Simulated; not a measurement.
# MgZnAuC6N6: one candidate of a structure search

Where does this trial cell of MgZnAuC6N6 go when cell and atoms are let free?

Program: an electronic-structure code. Level of theory: DFT PBE, scalar-relativistic, plane waves, PAW. These are calculated values, not measurements.

**1. The system as given**

The structure is cubic, space group F-43m (No. 216). Conventional cell: a = 10.189 Å, b = 10.189 Å, c = 10.189 Å, α = 90.00°, β = 90.00°, γ = 90.00°. Mg (site symmetry -43m) has 12 N at 3.64 Å and 12 C at 3.66 Å in its first shell of neighbours. Zn (site symmetry -43m) has 6 C at 1.92 Å in its first shell of neighbours. Around C (site symmetry 2mm) lie 1 N at 1.17 Å and 1 Zn at 1.92 Å. Au (site symmetry -43m) has 6 N at 2.01 Å in its first shell of neighbours. N (site symmetry 2mm) is surrounded by 1 C at 1.17 Å and 1 Au at 2.01 Å.

Structure file:

```
CELL_PARAMETERS angstrom
0.00000 5.09450 5.09450
5.09450 0.00000 5.09450
5.09450 5.09450 0.00000
ATOMIC_POSITIONS crystal
Mg 0.75000 0.75000 0.75000
Zn 0.00000 0.00000 0.00000
C 0.81186 0.18814 0.18814
C 0.18814 0.18814 0.81186
C 0.81186 0.18814 0.81186
C 0.18814 0.81186 0.81186
C 0.81186 0.81186 0.18814
C 0.18814 0.81186 0.18814
Au 0.50000 0.50000 0.50000
N 0.69703 0.30297 0.30297
N 0.30297 0.30297 0.69703
N 0.69703 0.30297 0.69703
N 0.30297 0.69703 0.69703
N 0.69703 0.69703 0.30297
N 0.30297 0.69703 0.30297
```

Recipe of the guess: cyanide-bridged rock-salt net of two metals, 1 guest cations a cell (F-43m, No. 216). Its size is a rough estimate.

**2. A first look at the guess**

The input, input.yaml:

```yaml
crystal:
  lattice:
    - [0.0, 5.0945, 5.0945]
    - [5.0945, 0.0, 5.0945]
    - [5.0945, 5.0945, 0.0]
  atoms:
    - { symbol: Mg, position: [0.75, 0.75, 0.75] }
    - { symbol: Zn, position: [0.0, 0.0, 0.0] }
    - { symbol: C, position: [0.81185592, 0.18814408, 0.18814408] }
    - { symbol: C, position: [0.18814408, 0.18814408, 0.81185592] }
    - { symbol: C, position: [0.81185592, 0.18814408, 0.81185592] }
    - { symbol: C, position: [0.18814408, 0.81185592, 0.81185592] }
    - { symbol: C, position: [0.81185592, 0.81185592, 0.18814408] }
    - { symbol: C, position: [0.18814408, 0.81185592, 0.18814408] }
    - { symbol: Au, position: [0.5, 0.5, 0.5] }
    - { symbol: "N", position: [0.6970262, 0.3029738, 0.3029738] }
    - { symbol: "N", position: [0.3029738, 0.3029738, 0.6970262] }
    - { symbol: "N", position: [0.6970262, 0.3029738, 0.6970262] }
    - { symbol: "N", position: [0.3029738, 0.6970262, 0.6970262] }
    - { symbol: "N", position: [0.6970262, 0.6970262, 0.3029738] }
    - { symbol: "N", position: [0.3029738, 0.6970262, 0.3029738] }
basis:
  ecutwfc: 420
kpoints:
  mp_grid: { grid: [4, 4, 4] }
hamiltonian:
  xc: pbe
scf:
  occupations: { method: gaussian, width: 0.1 }
  lower_state_search: "off"
output:
  forces: true
  stress: true
  eigenvalues: true
```

Command:

```bash
$ dft run input.yaml --threads 1 --pin off --max-ram 2560MiB --backend cpu --events-out ev --progress --plain --runs-dir out
```

The log of the run (excerpt; [...] marks lines left out):

```text
[...]
SCF converged after 17 iterations
Free energy (F): -22184.767616 eV
[...]
E sigma→0 (E₀):  -22184.741466 eV
Entropy (-TS):   -0.052300 eV (-3.487 meV/atom)
Fermi energy:    3.573710 eV
[...]
--- Forces (eV/Å), atoms counted from 1 ---
  atom   1  Mg     0.00000000    -0.00000000     0.00000000
  atom   2  Zn     0.00000000    -0.00000000     0.00000000
  atom   3  C      3.02743215     0.00000000    -0.00000000
  atom   4  C     -0.00000000     0.00000000     3.02743215
  atom   5  C     -0.00000000    -3.02743215    -0.00000000
  atom   6  C     -3.02743215    -0.00000000     0.00000000
  atom   7  C     -0.00000000    -0.00000000    -3.02743215
  atom   8  C     -0.00000000     3.02743215     0.00000000
[...]
--- Stress (GPa, compression-positive) ---
       15.912451      -0.000000      -0.000000
        0.000000      15.912451       0.000000
       -0.000000       0.000000      15.912451
  P = ⅓ Tr σ = 15.9125 GPa (159.125 kbar)
--- Band table (eV; the first three rows and the last of 8) ---
[...]
```

It took 16 s on 1 thread of Intel Xeon Platinum 8259CL at 2.50GHz (Skylake/Cascade Lake), shared host; peak memory 0.55 GiB.

The probe gives pressure 15.9 GPa, largest force 3.03 eV/Å, gap on this mesh none (metal). A guess like this is first relaxed loosely on the coarse mesh.

**3. Spin check on a coarse mesh**

input.yaml, as its differences from that of step 2:

```diff
@@ -14,3 +14,3 @@
     - { symbol: C, position: [0.18814408, 0.81185592, 0.18814408] }
-    - { symbol: Au, position: [0.5, 0.5, 0.5] }
+    - { symbol: Au, position: [0.5, 0.5, 0.5], spin: 1.0 }
     - { symbol: "N", position: [0.6970262, 0.3029738, 0.3029738] }
@@ -34 +34,4 @@
   eigenvalues: true
+  populations: true
+magnetization:
+  spin_polarized: true
```

Command:

```bash
$ dft run input.yaml --threads 1 --pin off --max-ram 2560MiB --backend cpu --events-out ev --progress --plain --runs-dir out
```

The log of the run:

```text
[... 66 lines left out ...]
SCF 1 converged in 27 iterations: F = -22184.852999 eV  dr2 = 1.57e-9
SCF converged after 27 iterations
Magnetization: 2.0962 μB (48.5481 up, 46.4519 down)
Absolute magnetization: 2.2643 μB (∫|ρ↑−ρ↓|, with the PAW one-centre terms)
Spin contamination: 0.0143 ħ² per cell (⟨S²⟩ above its minimum at these occupations)
Per-site moments (μB) at R_I (Å): [(0.3462097523490152, 1.502558937896148), (0.014956760656419701, 0.7907625128369999), (0.008206994010105054, 0.4826250070455001), (0.008206994010105032, 0.4826250070455001), (0.008206994010105025, 0.48262500704549943), (0.008206994010105004, 0.48262500704549943), (0.00820699401010505, 0.48262500704549943), (0.008206994010105073, 0.4826250070455001), (0.6983262316827611, 0.8280937301175), (0.06348226088095925, 0.4826250070455001), (0.06348226088095929, 0.4826250070455001), (0.0634822608809591, 0.48262500704549943), (0.06348226088095908, 0.48262500704549943), (0.06348226088095903, 0.48262500704549943), (0.0634822608809593, 0.4826250070455001)]
Free energy (F): -22184.852999 eV
Harris-Foulkes:  -22184.852999 eV  (|F-HF|=9.50e-10)
Internal energy: -22184.819597 eV  (E = F + TS)
E sigma→0 (E₀):  -22184.836298 eV
Entropy (-TS):   -0.033402 eV (-2.227 meV/atom)
Fermi energy:    3.621831 eV
--- Per-component energies (eV) ---
  E_band       = -1290.968772
  E_kinetic    = 2107.859504
  E_local      = -12392.331639  (includes V_loc(G=0)·N_el)
  E_nonlocal   = 1242.906005
  E_hartree    = 4920.544482
  E_xc         = -1029.398791
  E_vxc        = -1160.478660  (∫ρ·V_xc dr)
  E_paw        = -13180.552994  (= ΣΔE_a)
  E_vpaw       = -930.012477  (= ΣTr[D̂ρ^β])
  E_aug_tail   = 0.001896  (compensation charges beyond the density's cutoff)
  E_ewald      = -3853.848060
  E_smearing   = -0.033402  (= −TS)
  E_closure    = 0.000000  (closes the sum)
  Σ components = -22184.852999   (vs F -22184.852999, Δ=0.00e0)
--- Forces (eV/Å), atoms counted from 1 ---
  atom   1  Mg     0.00000000    -0.00000000     0.00000000
  atom   2  Zn     0.00000000    -0.00000000     0.00000000
  atom   3  C      3.21403148     0.00000000    -0.00000000
  atom   4  C     -0.00000000    -0.00000000     3.21403148
  atom   5  C     -0.00000000    -3.21403148     0.00000000
  atom   6  C     -3.21403148    -0.00000000     0.00000000
  atom   7  C     -0.00000000    -0.00000000    -3.21403148
  atom   8  C     -0.00000000     3.21403148     0.00000000
  atom   9  Au    -0.00000000     0.00000000     0.00000000
  atom  10  N     -2.35795489    -0.00000000    -0.00000000
  atom  11  N      0.00000000    -0.00000000    -2.35795489
  atom  12  N     -0.00000000     2.35795489     0.00000000
  atom  13  N      2.35795489     0.00000000    -0.00000000
  atom  14  N     -0.00000000     0.00000000     2.35795489
  atom  15  N      0.00000000    -2.35795489     0.00000000
  max |Σ_I F_I| component: 8.92e-16 eV/Å
--- Stress (GPa, compression-positive) ---
       16.097397      -0.000000      -0.000000
       -0.000000      16.097397       0.000000
       -0.000000       0.000000      16.097397
  P = ⅓ Tr σ = 16.0974 GPa (160.974 kbar)
--- Band table (eV; the first three rows and the last of 16) ---
  k-point 0 ↑: bands = ["-104.9995", "-73.1133", "-56.4849", "-56.4849", "-56.4849", "-39.8796", "-39.8796", "-39.8796", "-15.7583", "-15.3457", "-15.3457", "-15.3457", "-15.3433", "-15.3433", "-8.2974", "-7.5449", "-7.5449", "-5.9298", "-5.3486", "-5.3486", "-5.3486", "-5.0323", "-5.0323", "-4.3784", "-4.3784", "-4.3784", "-3.6629", "-3.6629", "-3.6629", "-2.4429", "-2.4429", "-2.4429", "-1.2817", "-1.2817", "-1.2817", "-1.2047", "-1.2047", "-1.2047", "-0.8426", "-0.8426", "-0.8426", "-0.6424", "-0.6424", "-0.6424", "1.6120", "1.6120", "2.4746", "3.8366", "3.8366", "5.8649", "5.8649", "5.8649", "6.6862", "6.6862", "6.6862", "7.4335", "7.4335", "7.4335", "7.7388", "7.7388", "7.7388", "7.8881", "9.2288"]
  k-point 1 ↑: bands = ["-104.9995", "-73.1133", "-56.4849", "-56.4849", "-56.4849", "-39.8796", "-39.8796", "-39.8796", "-15.7230", "-15.3884", "-15.3672", "-15.3672", "-15.3219", "-15.3219", "-8.1036", "-7.5633", "-7.5633", "-6.6130", "-5.4847", "-5.4847", "-4.6978", "-4.6978", "-4.6953", "-4.3237", "-4.3022", "-4.3022", "-3.7535", "-3.7535", "-3.7455", "-2.7713", "-2.7713", "-2.6214", "-1.4913", "-1.4496", "-1.4496", "-1.2043", "-1.2032", "-1.2032", "-0.7401", "-0.7081", "-0.7081", "-0.5635", "-0.5635", "-0.5114", "1.9699", "1.9699", "2.7285", "3.5982", "3.5982", "5.6311", "5.7896", "5.7896", "6.6904", "6.9015", "6.9015", "7.2510", "7.4621", "7.4621", "7.6417", "7.6417", "7.6474", "8.3957", "8.8498"]
  k-point 2 ↑: bands = ["-104.9995", "-73.1133", "-56.4849", "-56.4849", "-56.4849", "-39.8796", "-39.8796", "-39.8796", "-15.6755", "-15.4432", "-15.3765", "-15.3765", "-15.3125", "-15.3125", "-7.7431", "-7.5811", "-7.5811", "-7.2106", "-5.5515", "-5.5515", "-4.3364", "-4.3364", "-4.2885", "-4.1950", "-4.1918", "-4.1918", "-3.8890", "-3.8890", "-3.8302", "-3.1736", "-3.1736", "-2.8966", "-1.6174", "-1.5564", "-1.5564", "-1.1417", "-1.1417", "-1.0613", "-0.9026", "-0.7339", "-0.7339", "-0.4501", "-0.4501", "-0.3172", "2.5065", "2.5065", "3.0250", "3.1761", "3.1761", "5.4384", "5.7230", "5.7230", "6.3778", "7.1152", "7.1152", "7.1741", "7.4333", "7.4333", "7.8055", "7.8055", "7.9729", "8.2918", "8.2918"]
  k-point 7 ↓: bands = ["-104.4678", "-73.0422", "-55.8610", "-55.8610", "-55.8610", "-39.8052", "-39.8052", "-39.8052", "-15.5210", "-15.3314", "-15.2267", "-15.2245", "-15.2243", "-15.1910", "-7.6364", "-7.5035", "-7.0793", "-6.2669", "-5.1776", "-5.0151", "-5.0075", "-4.9470", "-4.1161", "-4.0698", "-4.0599", "-3.8796", "-3.8676", "-3.7296", "-3.7216", "-3.1574", "-2.8371", "-2.8255", "-1.3425", "-1.3252", "-1.2958", "-1.1145", "-1.0310", "-0.9775", "-0.8146", "-0.5547", "-0.5138", "-0.2705", "-0.2176", "-0.1005", "2.1513", "2.2678", "3.8048", "4.0392", "4.0964", "5.9240", "5.9588", "6.3055", "6.9006", "6.9246", "6.9691", "7.0741", "7.1571", "7.3773", "7.5772", "7.6191", "7.9234", "8.6218", "8.7740"]
--- Löwdin populations: 15 sites ---
  site symbol       q [e]    m [muB]
     0     Mg      9.4448     0.5129
     1     Zn     10.3359     0.0109
     2      C      4.2070    -0.0086
     3      C      4.2070    -0.0086
     4      C      4.2070    -0.0086
     5      C      4.2070    -0.0086
     6      C      4.2070    -0.0086
     7      C      4.2070    -0.0086
     8     Au     17.4477     0.6381
     9      N      5.2871     0.1537
    10      N      5.2871     0.1537
    11      N      5.2871     0.1537
    12      N      5.2871     0.1537
    13      N      5.2871     0.1537
    14      N      5.2871     0.1537
  spilling = 0.008498 (of n_electrons = 95.000000)
```

Run time: 89 s. Hardware: 1 thread of Intel Xeon Platinum 8259CL at 2.50GHz (Skylake/Cascade Lake), shared host; peak memory 0.67 GiB.

By site:

```csv
atom,moment in the atom's sphere (μB),Löwdin electrons
Mg1,0.35,9.44
Zn2,0.01,10.34
C3,0.01,4.21
C4,0.01,4.21
C5,0.01,4.21
C6,0.01,4.21
C7,0.01,4.21
C8,0.01,4.21
Au9,0.70,17.45
N10,0.06,5.29
N11,0.06,5.29
N12,0.06,5.29
N13,0.06,5.29
N14,0.06,5.29
N15,0.06,5.29
```

The Löwdin counts miss 0.81 of the 95 electrons, which the atomic orbitals do not span, so they are no charges.

The same cell is solved with trial moments on Au. The largest site moment that stays is 0.70 μB and the cell's total 2.10 μB. The workflow keeps spin only above 0.25 μB on a site, so spin is kept from here on.

(Continued in part 2 of 3.)
